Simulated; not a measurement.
# MgPbBr3: one candidate of a structure search, part 3 of 3

The task: take a trial cell of MgPbBr3 to zero force and stress.

DFT PBE, scalar-relativistic, plane waves, PAW. The steps go on from the part before.

## (4) Coarse relaxation, continued

The end of the coarse run is made exact in the group found at a tolerance of 0.06 Å and reduced to its primitive cell.

File input.yaml:

```yaml
crystal:
  lattice:
    - [6.5482590361, 0.0, 0.0]
    - [-3.2741295181, 5.6709586759, 0.0]
    - [0.0, 0.0, 5.5578397535]
  atoms:
    - { symbol: Mg, position: [0.0, 0.0, 0.0] }
    - { symbol: Pb, position: [0.0, 0.0, 0.5] }
    - { symbol: Br, position: [0.5, 0.0, 0.5] }
    - { symbol: Br, position: [0.0, 0.5, 0.5] }
    - { symbol: Br, position: [0.5, 0.5, 0.5] }
basis:
  ecutwfc: 420
kpoints:
  mp_grid: { grid: [3, 3, 4] }
hamiltonian:
  xc: pbe
scf:
  occupations: { method: gaussian, width: 0.1 }
  lower_state_search: "off"
output:
  forces: true
  stress: true
  eigenvalues: true
relax:
  adjacent_minimum: "off"
  f_tol: 0.04
  max_steps: 70
  cell: { stress_tol: 0.4 }
```

Launch:

```console
dft run input.yaml --threads 1 --pin off --max-ram 2560MiB --backend cpu --events-out ev --progress --plain --runs-dir out
```

The program printed (excerpt; [...] marks lines left out):

```text
[...]
relax step   3: F+E_penalty+E_count = -22180.24894728 eV  Δ(F+E_penalty+E_count) = +1.755e-5 eV  max|allowed force component| = 1.399e-29 eV/Å  Δτ_max = 0.0000 Å  P = -0.004 GPa  Ω = 206.193 Å³  stress off target by 2.24e-1 GPa  SCF on the basis re-selected at this cell (its energy is not [...]
SCF converged after 3 iterations
Free energy (F): -22180.248947 eV
[...]
E sigma→0 (E₀):  -22180.226918 eV
[...]
    - [6.03757400278065e-35, 7.546967503475813e-36, 5.6164562479772515]
  atoms:
    - { symbol: Mg, position: [4.070054514345284e-35, -1.0754404159773651e-35, -1.7362342061253915e-35] }
    - { symbol: Pb, position: [-1.8122110886245178e-35, -1.0754404159474218e-35, 0.5] }
    - { symbol: Br, position: [0.49999999999999994, 4.038967828039342e-28, 0.5] }
    - { symbol: Br, position: [5.551115123125783e-17, 0.5000000000000001, 0.5] }
    - { symbol: Br, position: [0.5, 0.5, 0.5] }
```

Run time: 7.8 s. Hardware: 1 thread of Intel Xeon Platinum 8488C (Sapphire Rapids), shared host; peak memory 0.5 GiB.

## (5) Final relaxation

The end of the coarse run is made exact in the group found at a tolerance of 0.06 Å and reduced to its primitive cell.

File input.yaml:

```yaml
crystal:
  lattice:
    - [6.5108916245, 0.0, 0.0]
    - [-3.2554458123, 5.6385975481, 0.0]
    - [0.0, 0.0, 5.616456248]
  atoms:
    - { symbol: Mg, position: [0.0, 0.0, 0.0] }
    - { symbol: Pb, position: [0.0, 0.0, 0.5] }
    - { symbol: Br, position: [0.5, 0.0, 0.5] }
    - { symbol: Br, position: [0.0, 0.5, 0.5] }
    - { symbol: Br, position: [0.5, 0.5, 0.5] }
basis:
  ecutwfc: 420
kpoints:
  mp_grid: { grid: [6, 6, 8] }
hamiltonian:
  xc: pbe
scf:
  occupations: { method: gaussian, width: 0.1 }
output:
  forces: true
  stress: true
  eigenvalues: true
relax:
  adjacent_minimum: "off"
  f_tol: 0.01
  max_steps: 80
  cell: { stress_tol: 0.05 }
```

Launch:

```console
dft run input.yaml --threads 1 --pin off --max-ram 2560MiB --backend cpu --events-out ev --progress --plain --runs-dir out
```

The program printed (excerpt; [...] marks lines left out):

```text
Warning: RAYON_NUM_THREADS=1 ignored (pool sized by the plan → 1); use --threads N
[...]
Pseudopotentials: kind: paw
Pseudopotential: Mg, paw, valence charge 10, recommended cutoff 420 eV (normal), Mg.paw
Pseudopotential: Pb, paw, valence charge 14, recommended cutoff 420 eV (normal), Pb.paw
Pseudopotential: Br, paw, valence charge 7, recommended cutoff 420 eV (normal), Br.paw
Functional definition: PBE
[...]
Crystal: 5 atoms, lattice volume = 206.193 Å³
[...]
  cell:  # Å, volume = 207.8176 Å³
    - [6.510024938847562, 2.8863779953198217e-11, 0.0]
    - [-3.255012469448777, 5.637846976297793, 0.0]
    - [0.0, 0.0, 5.662214728729956]
  atoms:
    - { symbol: Mg, position: [1.0980620771068025e-36, 1.7789680928907103e-37, 0.0] }
    - { symbol: Pb, position: [-1.3444317169808392e-37, 1.7789680929538103e-37, 0.5] }
    - { symbol: Br, position: [0.5, 0.0, 0.5] }
    - { symbol: Br, position: [0.0, 0.5, 0.5] }
    - { symbol: Br, position: [0.4999999999999999, 0.49999999999999994, 0.5] }
```

Run time: 30 s. Hardware: 1 thread of Intel Xeon Platinum 8488C (Sapphire Rapids), shared host; peak memory 0.59 GiB.

Relaxation path:

```csv
step,energy from step 1 (eV/cell),largest force component (eV/Å),pressure (GPa),volume (Å³)
1,0.0000,0.0000,0.11,206.19
2,-0.0017,0.0000,0.05,207.19
3,-0.0019,0.0000,0.01,207.82
4,-0.0020,0.0000,0.01,207.82
```

Step 1 is the start. Step 4 repeats the geometry before it on a plane-wave basis chosen anew for that cell, so its energy need not be comparable with the rows above.

|  | before | after | change |
| --- | --- | --- | --- |
| a (Å) | 6.511 | 6.510 | 0.0 % |
| b (Å) | 6.511 | 6.510 | 0.0 % |
| c (Å) | 5.616 | 5.662 | +0.8 % |
| volume (Å³/atom) | 41.24 | 41.56 | +0.8 % |
| shortest distance (Å) | 2.808 | 2.831 | +0.8 % |
| space group (0.01 Å) | P6/mmm | P6/mmm | same |

The run keeps the 24 symmetry operations of the start, so it could not have lowered the symmetry.

## (6) Variant: xc rpbe, preconditioner kerker_dos

File input.yaml:

```yaml
crystal:
  lattice:
    - [6.5100249388, 0.0, 0.0]
    - [-3.2550124694, 5.6378469763, 0.0]
    - [0.0, 0.0, 5.6622147287]
  atoms:
    - { symbol: Mg, position: [0.0, 0.0, 0.0] }
    - { symbol: Pb, position: [0.0, 0.0, 0.5] }
    - { symbol: Br, position: [0.5, 0.0, 0.5] }
    - { symbol: Br, position: [0.0, 0.5, 0.5] }
    - { symbol: Br, position: [0.5, 0.5, 0.5] }
basis:
  ecutwfc: 420
kpoints:
  mp_grid: { grid: [6, 6, 8] }
hamiltonian:
  xc: rpbe
scf:
  occupations: { method: gaussian, width: 0.1 }
  mixing: { preconditioner: kerker_dos }
output:
  forces: true
  eigenvalues: true
  stress: true
```

Launch:

```console
dft run input.yaml --threads 1 --pin off --max-ram 2560MiB --backend cpu --events-out ev --progress --plain --runs-dir out
```

The program printed (excerpt; [...] marks lines left out):

```text
Warning: RAYON_NUM_THREADS=1 ignored (pool sized by the plan → 1); use --threads N
[...]
Pseudopotentials: kind: paw
Pseudopotential: Mg, paw, valence charge 10, recommended cutoff 420 eV (normal), Mg.paw
Pseudopotential: Pb, paw, valence charge 14, recommended cutoff 420 eV (normal), Pb.paw
Pseudopotential: Br, paw, valence charge 7, recommended cutoff 420 eV (normal), Br.paw
Functional definition: RPBE
[...]
Crystal: 5 atoms, lattice volume = 207.818 Å³
[...]
  atom   2  Pb     0.00000000     0.00000000     0.00000000
  atom   3  Br     0.00000000     0.00000000     0.00000000
  atom   4  Br    -0.00000000     0.00000000     0.00000000
  atom   5  Br    -0.00000000     0.00000000     0.00000000
[...]
--- Stress (GPa, compression-positive) ---
        1.265943       0.000000       0.000000
        0.000000       1.265943      -0.000000
        0.000000      -0.000000       0.522313
  P = ⅓ Tr σ = 1.0181 GPa (10.181 kbar)
--- Band table (eV; the first three rows and the last of 35) ---
[...]
```

Run time: 7.9 s. Hardware: 1 thread of Intel Xeon Platinum 8488C (Sapphire Rapids), shared host; peak memory 0.55 GiB.

| run | ending | energy change | pressure (GPa) | gap (eV) | force (eV/Å) | cycles | time |
| --- | --- | --- | --- | --- | --- | --- | --- |
| step 5 | converged | - | 0.0 | 0.00 | 0.00 | - | 30 s |
| variant | converged | not comparable | 1.0 | 0.00 | 0.00 | 8 | 7.9 s |

Total energies don't compare across a change of functional; the pressure goes from 0.0 to 1.0 GPa. At this fixed cell a higher pressure means that this functional prefers a larger volume than the reference.

## (7) Summary of results

What follows sums up all 3 parts. Changes of volume or cell count from the first structure of part 1.

```
                              quantity                                                                       value
symmetry at the end (tolerance 0.05 Å)                                                space group P6/mmm (No. 191)
                     conventional cell  a = 6.510 Å, b = 6.510 Å, c = 5.662 Å, α = 90.00°, β = 90.00°, γ = 120.00°
                                volume                                                               41.56 Å³/atom
              energy over the elements                                                               -0.09 eV/atom
                       gap on the mesh                                                                none (metal)
```

**Reading.** The space group P6/mmm (No. 191) is kept, and the volume per atom grows by 40.1 % from the first guess. It lies below the elements, which doesn't yet make it stable: competing phases were not computed in this session. No finished test with a distortion of lower symmetry is shown, so the end may be a saddle point. Spin-orbit coupling is left out for Pb. The final runs have no spin polarisation, so no magnetic state was tried and one may lie lower.
